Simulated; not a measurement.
# Ti2SnC: one candidate structure

Where does Ti2SnC go from the start given, CaFeO2 type (P4/mmm, No. 123)?

Program: an electronic-structure code. Level of theory: DFT PBE, scalar-relativistic, plane waves, PAW. These are calculated values, not measurements.

## 1. The starting structure

Symmetry: P4/mmm, No. 123, tetragonal system. Conventional cell: a = 4.059 Å, b = 4.059 Å, c = 3.499 Å, α = 90.00°, β = 90.00°, γ = 90.00°. Ti (site symmetry mmm) has 2 C at 2.03 Å in its first shell of neighbours. Sn (site symmetry 4/mmm) is surrounded by 8 Ti at 2.68 Å. C (site symmetry 4/mmm) is surrounded by 4 Ti at 2.03 Å.

As a file:

```
Ti Sn C
1.0
     4.05890    0.00000    0.00000
     0.00000    4.05890    0.00000
     0.00000    0.00000    3.49926
Ti Sn C
2 1 1
Cartesian
  2.0294 0.0000 0.0000
  0.0000 2.0294 0.0000
  2.0294 2.0294 1.7496
  0.0000 0.0000 0.0000
```

## 2. Probe: one point at the start

File input.yaml:

```yaml
crystal:
  lattice:
    - [4.0588964513, 0.0, 0.0]
    - [0.0, 4.0588964513, 0.0]
    - [0.0, 0.0, 3.4992580256]
  atoms:
    - { symbol: Ti, position: [0.5, 0.0, 0.0] }
    - { symbol: Ti, position: [0.0, 0.5, 0.0] }
    - { symbol: Sn, position: [0.5, 0.5, 0.5] }
    - { symbol: C, position: [0.0, 0.0, 0.0] }
basis:
  ecutwfc: 420
kpoints:
  mp_grid: { grid: [4, 4, 6] }
hamiltonian:
  xc: pbe
scf:
  occupations: { method: gaussian, width: 0.1 }
  lower_state_search: "off"
output:
  forces: true
  stress: true
  eigenvalues: true
```

Command:

```console
> dft run input.yaml --threads 1 --pin off --max-ram 2560MiB --backend cpu --events-out ev --progress --plain --runs-dir out
```

Log, cut to the lines that bear on the results:

```text
[...]
SCF converged after 7 iterations
Free energy (F): -11273.696179 eV
[...]
E sigma→0 (E₀):  -11273.690012 eV
Entropy (-TS):   -0.012334 eV (-3.083 meV/atom)
Fermi energy:    14.435990 eV
[...]
--- Forces (eV/Å), atoms counted from 1 ---
  atom   1  Ti    -0.00000000    -0.00000000    -0.00000000
  atom   2  Ti     0.00000000     0.00000000     0.00000000
  atom   3  Sn     0.00000000    -0.00000000    -0.00000000
  atom   4  C      0.00000000     0.00000000     0.00000000
[...]
--- Stress (GPa, compression-positive) ---
       26.744181      -0.000000      -0.000000
       -0.000000      26.744181      -0.000000
       -0.000000      -0.000000      33.265816
  P = ⅓ Tr σ = 28.9181 GPa (289.181 kbar)
--- Band table (eV; the first three rows and the last of 24) ---
  k-point 0: bands = ["-42.2397", "-42.1333", "-18.7584", "-18.7584", "-18.5853", "-18.4874", "-18.2815", "-18.2815", "-6.7067", "-6.6835", "-6.6835", "-6.6338", "-6.5289", "2.9782", "5.7234", "12.6911", "12.6911", "12.8233", "13.1505", "14.2976", "14.6053", "14.9418", "14.9418", [...]
[...]
```

It took 5.2 s on 1 thread of AMD EPYC (Zen 3), shared host; peak memory 0.37 GiB.

The probe gives pressure 28.9 GPa, largest force 0.00 eV/Å, gap on this mesh none (metal). Stress or forces are large, so a loose relaxation on a coarse mesh comes first.

## 3. A loose first relaxation

input.yaml: that of step 2 with these lines changed.

```diff
@@ -23 +23,6 @@
   eigenvalues: true
+relax:
+  adjacent_minimum: "off"
+  f_tol: 0.04
+  max_steps: 70
+  cell: { stress_tol: 0.4 }
```

Command:

```console
> dft run input.yaml --threads 1 --pin off --max-ram 2560MiB --backend cpu --events-out ev --progress --plain --runs-dir out
```

Log:

```text
Warning: RAYON_NUM_THREADS=1 ignored (pool sized by the plan → 1); use --threads N
Engine: dft, x86_64-unknown-linux-gnu
Pseudopotentials: kind: paw
Pseudopotential: Ti, paw, valence charge 12, recommended cutoff 420 eV (normal), Ti.paw
Pseudopotential: Sn, paw, valence charge 14, recommended cutoff 420 eV (normal), Sn.paw
Pseudopotential: C, paw, valence charge 4, recommended cutoff 420 eV (normal), C.paw
Functional definition: PBE
  parameter kappa = 0.804
  parameter beta = 0.06672455060314922
  exchange = pbe_x(kappa = kappa, mu = beta*pi^2/3)
  correlation = pbe_c(beta = beta)
Crystal: 4 atoms, lattice volume = 57.649 Å³
Basis set: ecut = 420 eV, 1091 PW (Γ), exchange–correlation on 60×60×48 points (8 copies of the dense FFT grid, shifted against one another)
Bands: 26, of which v1, the nominal top of the filled ones, is band 21 counted from 1 (20 counted from 0)
Symmetry: 16 space group operations
Space group: P4/mmm (ITA 123), of the structure as read, at distance tolerance 3.9e-5 Å
k-points: 24 of 96
Non-local potential: Ti, projectors of the file, l = 0: 3, l = 1: 2, l = 2: 3, l = 3: 1
Non-local potential: Sn, projectors of the file, l = 0: 2, l = 1: 2, l = 2: 2, l = 3: 2
Non-local potential: C, projectors of the file, l = 0: 2, l = 1: 2, l = 2: 1
PAW form: soft (Blöchl's): semilocal exchange-correlation on the pseudo side does not see the compensation charge
PAW one-centre angular grid: Ti, 590 points (default); XC on 64 Gauss nodes
PAW one-centre angular grid: Sn, 590 points (default); XC on 64 Gauss nodes
PAW one-centre angular grid: C, 110 points (default); XC on 64 Gauss nodes
Initial density: superposition of atomic densities (neutral atoms: chi_scale 0, normalization atom), corrected by the library's trained network
Initial wavefunctions: pseudopotential atomic-orbital guess
Functional: x = pbe(κ = 0.804, μ = 0.2195149727645171), c = pbe(β = 0.06672455060314922)
SCF iter   1: F=—  HF=-11273.711856 eV  |F-HF|=—  |Δ(HF+E_count)|=         —  Δρ=8.10e-3  dr2=4.40e-2  ethr=1.77e-3  ⟨swp⟩=5.4  Hψ=2697  notcnv=0
preconditioner: auto → Kerker (q_TF=auto, 2.588 Å⁻¹)  [metal: Δε(μ)=0.098 eV  Ē_g=12.166 eV  σ=0.100 eV  W_gap=0.47  n_scr=18 (ndim 8)  ℏωp=24.9 eV  f_vac=0.000  D(μ)=2.09/eV (n_scr^D=18)]
SCF iter   2: F=—  HF=-11273.701358 eV  |F-HF|=—  |Δ(HF+E_count)|=   1.05e-2  Δρ=4.27e-3  dr2=1.51e-2  ethr=1.05e-4  ⟨swp⟩=1.0  Hψ=817  notcnv=0
SCF iter   3: F=—  HF=-11273.696465 eV  |F-HF|=—  |Δ(HF+E_count)|=   4.89e-3  Δρ=8.50e-4  dr2=7.65e-4  ethr=3.60e-5  ⟨swp⟩=2.0  Hψ=796  notcnv=0
SCF iter   4: F=—  HF=-11273.696241 eV  |F-HF|=—  |Δ(HF+E_count)|=   2.24e-4  Δρ=2.46e-4  dr2=4.44e-5  ethr=1.82e-6  ⟨swp⟩=2.0  Hψ=802  notcnv=0
SCF iter   5: F=—  HF=-11273.696179 eV  |F-HF|=—  |Δ(HF+E_count)|=   6.19e-5  Δρ=7.59e-5  dr2=5.17e-6  ethr=1.06e-7  ⟨swp⟩=2.0  Hψ=892  notcnv=0
SCF iter   6: F=—  HF=-11273.696179 eV  |F-HF|=—  |Δ(HF+E_count)|=   6.90e-8  Δρ=2.07e-5  dr2=4.05e-7  ethr=1.23e-8  ⟨swp⟩=2.0  Hψ=775  notcnv=0
SCF iter   7: F=-11273.696179 eV  HF=-11273.696179 eV  |F-HF|=4.60e-9  |Δ(HF+E_count)|=   5.74e-8  Δρ=6.12e-6  dr2=2.56e-8  ethr=2.38e-10  ⟨swp⟩=5.4  Hψ=2275  notcnv=0
SCF 1 converged in 7 iterations: F = -11273.696179 eV  dr2 = 2.56e-8
relax step   1: F+E_penalty+E_count = -11273.69617899 eV  Δ(F+E_penalty+E_count) = +0.000e0 eV  max|allowed force component| = 1.175e-28 eV/Å  Δτ_max = 0.0000 Å  P = +28.918 GPa  Ω = 57.649 Å³  (7 SCF iters, dr2 threshold 1.00e-7 eV, accepted)
Crystal: 4 atoms, lattice volume = 63.333 Å³
Basis set: ecut = 420 eV, 1229 PW (Γ), exchange–correlation on 60×60×48 points (8 copies of the dense FFT grid, shifted against one another)
Initial density: handed on by an earlier stage of this run
Initial wavefunctions: those handed on with the density
iter 1 solved again at ethr=2.72e-4 eV; its pass at ethr=3.10e-3 eV (dr2=1.14e-1 eV) is discarded
SCF iter   1: F=—  HF=-11274.456263 eV  |F-HF|=—  |Δ(HF+E_count)|=         —  Δρ=9.90e-3  dr2=1.17e-1  ethr=2.72e-4  ⟨swp⟩=1.0  Hψ=3645  notcnv=0
preconditioner: auto → Resta (q_TF=auto, 2.548 Å⁻¹)  ε∞=5.0  [insulator: Δε(μ)=0.108 eV  Ē_g=11.947 eV  σ=0.100 eV  W_gap=0.51  n_scr=18 (ndim 8)  ℏωp=23.8 eV  f_vac=0.004  D(μ)=2.08/eV (n_scr^D=18)  ε∞_Penn≈5.0]
SCF iter   2: F=—  HF=-11274.432696 eV  |F-HF|=—  |Δ(HF+E_count)|=   2.36e-2  Δρ=3.55e-3  dr2=1.62e-2  ethr=2.72e-4  ⟨swp⟩=2.0  Hψ=924  notcnv=0
preconditioner: auto → Kerker (q_TF=auto, 2.548 Å⁻¹)  [metal: Δε(μ)=0.089 eV  Ē_g=11.863 eV  σ=0.100 eV  W_gap=0.45  n_scr=18 (ndim 8)  ℏωp=23.8 eV  f_vac=0.002  D(μ)=2.39/eV (n_scr^D=18)]
SCF iter   3: F=—  HF=-11274.429276 eV  |F-HF|=—  |Δ(HF+E_count)|=   3.42e-3  Δρ=1.22e-3  dr2=1.80e-3  ethr=3.86e-5  ⟨swp⟩=2.0  Hψ=823  notcnv=0
SCF iter   4: F=—  HF=-11274.429215 eV  |F-HF|=—  |Δ(HF+E_count)|=   6.06e-5  Δρ=4.38e-4  dr2=2.20e-4  ethr=4.29e-6  ⟨swp⟩=2.1  Hψ=887  notcnv=0
SCF iter   5: F=—  HF=-11274.429293 eV  |F-HF|=—  |Δ(HF+E_count)|=   7.77e-5  Δρ=1.71e-4  dr2=4.47e-5  ethr=5.23e-7  ⟨swp⟩=2.0  Hψ=902  notcnv=0
SCF iter   6: F=—  HF=-11274.429300 eV  |F-HF|=—  |Δ(HF+E_count)|=   7.40e-6  Δρ=4.41e-5  dr2=1.93e-6  ethr=1.06e-7  ⟨swp⟩=2.0  Hψ=813  notcnv=0
SCF iter   7: F=-11274.429301 eV  HF=-11274.429301 eV  |F-HF|=1.54e-7  |Δ(HF+E_count)|=   3.03e-7  Δρ=1.74e-5  dr2=2.07e-7  ethr=9.52e-10  ⟨swp⟩=6.7  Hψ=2705  notcnv=0
SCF 2 converged in 7 iterations: F = -11274.429301 eV  dr2 = 2.07e-7
relax step   2: F+E_penalty+E_count = -11274.42930063 eV  Δ(F+E_penalty+E_count) = -7.331e-1 eV  max|allowed force component| = 9.811e-30 eV/Å  Δτ_max = 0.0000 Å  P = +11.258 GPa  Ω = 63.333 Å³  energy of the carried Pulay correction = -4.489e-3 eV  (7 SCF iters, dr2 threshold 4.00e-7 eV, accepted)
Crystal: 4 atoms, lattice volume = 67.219 Å³
Basis set: ecut = 420 eV, 1309 PW (Γ), exchange–correlation on 60×60×48 points (8 copies of the dense FFT grid, shifted against one another)
iter 1 solved again at ethr=4.94e-5 eV; its pass at ethr=3.10e-3 eV (dr2=2.08e-2 eV) is discarded
SCF iter   1: F=—  HF=-11274.673127 eV  |F-HF|=—  |Δ(HF+E_count)|=         —  Δρ=4.27e-3  dr2=2.16e-2  ethr=4.94e-5  ⟨swp⟩=2.0  Hψ=3764  notcnv=0
preconditioner: auto → Kerker (q_TF=auto, 2.523 Å⁻¹)  [metal: Δε(μ)=0.029 eV  Ē_g=11.702 eV  σ=0.100 eV  W_gap=0.16  n_scr=18 (ndim 8)  ℏωp=23.1 eV  f_vac=0.006  D(μ)=2.95/eV (n_scr^D=26)]
SCF iter   2: F=—  HF=-11274.669890 eV  |F-HF|=—  |Δ(HF+E_count)|=   3.24e-3  Δρ=2.25e-3  dr2=6.50e-3  ethr=4.94e-5  ⟨swp⟩=2.0  Hψ=718  notcnv=0
SCF iter   3: F=—  HF=-11274.668832 eV  |F-HF|=—  |Δ(HF+E_count)|=   1.06e-3  Δρ=6.66e-4  dr2=6.18e-4  ethr=1.55e-5  ⟨swp⟩=2.0  Hψ=790  notcnv=0
SCF iter   4: F=—  HF=-11274.668878 eV  |F-HF|=—  |Δ(HF+E_count)|=   4.63e-5  Δρ=2.99e-4  dr2=1.02e-4  ethr=1.47e-6  ⟨swp⟩=2.0  Hψ=929  notcnv=0
SCF iter   5: F=—  HF=-11274.668917 eV  |F-HF|=—  |Δ(HF+E_count)|=   3.87e-5  Δρ=1.08e-4  dr2=1.96e-5  ethr=2.43e-7  ⟨swp⟩=2.0  Hψ=820  notcnv=0
SCF iter   6: F=—  HF=-11274.668921 eV  |F-HF|=—  |Δ(HF+E_count)|=   4.90e-6  Δρ=2.63e-5  dr2=5.62e-7  ethr=4.68e-8  ⟨swp⟩=2.0  Hψ=817  notcnv=0
SCF iter   7: F=-11274.668922 eV  HF=-11274.668922 eV  |F-HF|=2.54e-8  |Δ(HF+E_count)|=   2.42e-7  Δρ=8.26e-6  dr2=5.65e-8  ethr=9.52e-10  ⟨swp⟩=5.9  Hψ=2705  notcnv=0
SCF 3 converged in 7 iterations: F = -11274.668922 eV  dr2 = 5.65e-8
relax step   3: F+E_penalty+E_count = -11274.66892168 eV  Δ(F+E_penalty+E_count) = -2.396e-1 eV  max|allowed force component| = 1.102e-29 eV/Å  Δτ_max = 0.0000 Å  P = +3.574 GPa  Ω = 67.219 Å³  energy of the carried Pulay correction = -7.262e-3 eV  (7 SCF iters, dr2 threshold 4.00e-7 eV, accepted)
[... 11 lines left out ...]
relax step   4: F+E_penalty+E_count = -11274.73135038 eV  Δ(F+E_penalty+E_count) = -6.243e-2 eV  max|allowed force component| = 1.028e-29 eV/Å  Δτ_max = 0.0000 Å  P = +0.350 GPa  Ω = 69.570 Å³  energy of the carried Pulay correction = -8.807e-3 eV  (6 SCF iters, dr2 threshold 4.00e-7 eV, accepted)
[... 11 lines left out ...]
relax step   5: F+E_penalty+E_count = -11274.73286735 eV  Δ(F+E_penalty+E_count) = -1.517e-3 eV  max|allowed force component| = 6.317e-30 eV/Å  Δτ_max = 0.0000 Å  P = -0.004 GPa  Ω = 69.929 Å³  energy of the carried Pulay correction = -9.029e-3 eV  (6 SCF iters, dr2 threshold 4.00e-7 eV, accepted)
[... 11 lines left out ...]
relax step   6: F+E_penalty+E_count = -11274.76764194 eV  Δ(F+E_penalty+E_count) = -3.477e-2 eV  max|allowed force component| = 1.400e-29 eV/Å  Δτ_max = 0.0000 Å  P = +0.702 GPa  Ω = 69.929 Å³  stress off target by 1.44e0 GPa  SCF on the basis re-selected at this cell (its energy is not comparable with the rows above)  (6 SCF iters)
[... 13 lines left out ...]
relax step   7: F+E_penalty+E_count = -11274.77062037 eV  Δ(F+E_penalty+E_count) = -2.978e-3 eV  max|allowed force component| = 1.973e-29 eV/Å  Δτ_max = 0.0000 Å  P = +0.179 GPa  Ω = 70.464 Å³  energy of the carried Pulay correction = -3.049e-4 eV  (6 SCF iters, dr2 threshold 4.00e-7 eV, accepted)
Basis set: ecut = 420 eV, 1357 PW (Γ), exchange–correlation on 60×60×60 points (8 copies of the dense FFT grid, shifted against one another)
iter 1 solved again at ethr=1.49e-8 eV; its pass at ethr=3.10e-3 eV (dr2=6.27e-6 eV) is discarded
SCF iter   1: F=—  HF=-11274.771055 eV  |F-HF|=—  |Δ(HF+E_count)|=         —  Δρ=6.35e-5  dr2=1.76e-7  ethr=1.49e-8  ⟨swp⟩=3.8  Hψ=4377  notcnv=0
preconditioner: auto → Kerker (q_TF=auto, 2.503 Å⁻¹)  [metal: Δε(μ)=0.078 eV  Ē_g=11.555 eV  σ=0.100 eV  W_gap=0.39  n_scr=18 (ndim 8)  ℏωp=22.6 eV  f_vac=0.007  D(μ)=2.86/eV (n_scr^D=26)]
SCF iter   2: F=—  HF=-11274.770949 eV  |F-HF|=—  |Δ(HF+E_count)|=   1.05e-4  Δρ=3.21e-5  dr2=2.80e-8  ethr=4.20e-10  ⟨swp⟩=2.0  Hψ=1129  notcnv=0
SCF iter   3: F=—  HF=-11274.770955 eV  |F-HF|=—  |Δ(HF+E_count)|=   5.52e-6  Δρ=7.67e-6  dr2=3.63e-9  ethr=6.67e-11  ⟨swp⟩=2.0  Hψ=812  notcnv=0
iter 4 did not close the SCF: its close was put off for the readings that it lacked (scf_convergence_deferred on its scf_iter line)
SCF iter   4: F=-11274.770955 eV  HF=-11274.770955 eV  |F-HF|=1.26e-9  |Δ(HF+E_count)|=   3.02e-7  Δρ=7.40e-7  dr2=4.13e-10  ethr=8.65e-12  ⟨swp⟩=2.0  Hψ=818  notcnv=0
iter 5 did not close the SCF: its close was put off for the readings that it lacked (scf_convergence_deferred on its scf_iter line)
SCF iter   5: F=-11274.770955 eV  HF=-11274.770955 eV  |F-HF|=7.28e-11  |Δ(HF+E_count)|=   1.23e-9  Δρ=2.91e-7  dr2=1.09e-10  ethr=1.00e-12  ⟨swp⟩=2.0  Hψ=770  notcnv=0
SCF iter   6: F=-11274.770955 eV  HF=-11274.770955 eV  |F-HF|=9.09e-12  |Δ(HF+E_count)|=  9.64e-11  Δρ=8.86e-8  dr2=6.72e-12  ethr=1.00e-12  ⟨swp⟩=2.0  Hψ=1554  notcnv=0
SCF 8 converged in 6 iterations: F = -11274.770955 eV  dr2 = 6.72e-12
relax step   8: F+E_penalty+E_count = -11274.77095522 eV  Δ(F+E_penalty+E_count) = -3.349e-4 eV  max|allowed force component| = 3.944e-30 eV/Å  Δτ_max = 0.0000 Å  P = +0.176 GPa  Ω = 70.464 Å³  stress off target by 3.10e-1 GPa  SCF on the basis re-selected at this cell (its energy is not comparable with the rows above)  (6 SCF iters)
basis re-selected at this cell: Δ(F+E_penalty+E_count) = -3.349e-4 eV, ΔP = -0.003 GPa vs the last step (what re-selecting the basis moved, of the pressure what is left beyond the Pulay correction that the steps carried, after the strain that the cell walked since its last selection, with what the two solves' SCF thresholds leave and, on support functions, any second-order correction that the steps lacked; it is no measure of the basis error at this ecutwfc). The dense FFT grid was sized anew with the basis: this SCF ran on 30×30×30 points, the steps before it on 30×30×27, so part of this shift can come from that change (see relax.cell in the input reference). This SCF's stress stands 3.10e-1 GPa from its target on what of the cell is left free (relax.cell.stress_tol is 4.00e-1 GPa) and its largest allowed force component is 3.94e-30 eV/Å (relax.f_tol is 4.00e-2 eV/Å): within both
SCF converged after 6 iterations
Free energy (F): -11274.770955 eV
Harris-Foulkes:  -11274.770955 eV  (|F-HF|=9.09e-12)
Internal energy: -11274.756677 eV  (E = F + TS)
E sigma→0 (E₀):  -11274.763816 eV
Entropy (-TS):   -0.014278 eV (-3.570 meV/atom)
Fermi energy:    11.156724 eV
--- Per-component energies (eV) ---
  E_band       = -424.217158
  E_kinetic    = 818.321882
  E_local      = -2859.075915  (includes V_loc(G=0)·N_el)
  E_nonlocal   = 9.726982
  E_hartree    = 1355.535098
  E_xc         = -625.202574
  E_vxc        = -399.324387  (∫ρ·V_xc dr)
  E_paw        = -6331.343907  (= ΣΔE_a)
  E_vpaw       = -704.936195  (= ΣTr[D̂ρ^β])
  E_aug_tail   = 0.000241  (compensation charges beyond the density's cutoff)
  E_ewald      = -3642.718484
  E_smearing   = -0.014278  (= −TS)
  E_closure    = 0.000000  (closes the sum)
  Σ components = -11274.770955   (vs F -11274.770955, Δ=0.00e0)
--- Forces (eV/Å), atoms counted from 1 ---
  atom   1  Ti     0.00000000     0.00000000     0.00000000
  atom   2  Ti     0.00000000    -0.00000000     0.00000000
  atom   3  Sn     0.00000000    -0.00000000     0.00000000
  atom   4  C     -0.00000000     0.00000000     0.00000000
  max |Σ_I F_I| component: 9.47e-30 eV/Å
--- Stress (GPa, compression-positive) ---
        0.108740       0.000000      -0.000000
        0.000000       0.108740      -0.000000
       -0.000000      -0.000000       0.310300
  P = ⅓ Tr σ = 0.1759 GPa (1.759 kbar)
--- Band table (eV; the first three rows and the last of 24) ---
  k-point 0: bands = ["-45.8341", "-45.7602", "-22.2383", "-22.2383", "-22.1768", "-22.1054", "-21.8494", "-21.8494", "-9.6503", "-9.6503", "-9.6331", "-9.6318", "-9.5738", "0.4920", "3.2605", "9.7846", "9.8711", "9.8711", "10.1501", "10.1774", "11.3792", "11.3792", "11.7539", "13.0456", "13.0456", "13.4635"]
  k-point 1: bands = ["-45.8339", "-45.7601", "-22.2385", "-22.2385", "-22.1802", "-22.1080", "-21.8493", "-21.8493", "-9.6478", "-9.6478", "-9.6292", "-9.6242", "-9.5735", "0.6068", "3.3583", "8.6129", "9.8107", "9.8107", "10.1849", "10.9405", "11.0923", "11.0923", "11.9992", "12.6562", "12.9493", "12.9493"]
  k-point 2: bands = ["-45.8336", "-45.7599", "-22.2390", "-22.2390", "-22.1872", "-22.1132", "-21.8491", "-21.8491", "-9.6427", "-9.6427", "-9.6240", "-9.6063", "-9.5728", "0.8527", "3.6256", "7.2643", "9.6506", "9.6506", "10.2000", "10.7824", "10.7824", "11.2393", "11.9844", "12.6100", "12.8242", "12.8242"]
  k-point 23: bands = ["-45.7964", "-45.7964", "-22.3524", "-22.1495", "-22.1495", "-22.1413", "-22.0000", "-21.7084", "-9.6591", "-9.6591", "-9.6018", "-9.5880", "-9.5841", "2.8845", "4.4514", "7.1682", "7.1682", "7.9639", "8.7311", "9.9329", "9.9329", "11.4210", "11.4210", "12.8350", "12.8350", "12.8892"]
--- Relaxed structure (6 steps of the walk, 6 accepted, 2 SCFs on fresh bases) ---
  F+E_penalty+E_count = -11274.77095522 eV   max|allowed force component| = 3.944e-30 eV/Å   (the final SCF, on the basis selected at the relaxed cell)
  cell:  # Å, volume = 70.4644 Å³
    - [4.164888259517308, 3.920663157912181e-34, -7.082488285260714e-34]
    - [-1.2647300509394133e-35, 4.164888259517308, 2.9088791171606504e-34]
    - [-1.1339637528155653e-33, 2.5078044533421156e-34, 4.062216718160624]
  atoms:
    - { symbol: Ti, position: [0.5, 7.664743055967426e-34, 2.643382344735278e-34] }
    - { symbol: Ti, position: [5.794359010204424e-35, 0.5, -3.0074429522651325e-34] }
    - { symbol: Sn, position: [0.5, 0.5, 0.5] }
    - { symbol: C, position: [2.3491662182318223e-35, -7.735407736636669e-34, -2.4491662983746e-34] }
```

Wall time 48 s (1 thread of AMD EPYC (Zen 3), shared host); peak memory 0.4 GiB.

Relaxation path:

| step | E - E(step 1) (eV/cell) | largest force component (eV/Å) | pressure (GPa) | volume (Å³) |
| --- | --- | --- | --- | --- |
| 1 | 0.0000 | 0.0000 | 28.92 | 57.65 |
| 2 | -0.7331 | 0.0000 | 11.26 | 63.33 |
| 3 | -0.9727 | 0.0000 | 3.57 | 67.22 |
| 4 | -1.0352 | 0.0000 | 0.35 | 69.57 |
| 5 | -1.0367 | 0.0000 | 0.00 | 69.93 |
| 6 | -1.0715 | 0.0000 | 0.70 | 69.93 |
| 7 | -1.0744 | 0.0000 | 0.18 | 70.46 |
| 8 | -1.0748 | 0.0000 | 0.18 | 70.46 |

Step 1 is the start. Steps 6, 8 each repeat the geometry before them on a plane-wave basis chosen anew, so the energy can jump there without any move.

|  | before | after | change |
| --- | --- | --- | --- |
| a (Å) | 4.059 | 4.165 | +2.6 % |
| b (Å) | 4.059 | 4.165 | +2.6 % |
| c (Å) | 3.499 | 4.062 | +16.1 % |
| volume (Å³/atom) | 14.41 | 17.62 | +22.2 % |
| shortest distance (Å) | 2.029 | 2.082 | +2.6 % |
| space group (0.01 Å) | P4/mmm | P4/mmm | same |

The run keeps the 16 symmetry operations of the start, so it could not have lowered the symmetry.

[end of part 1 of 2]
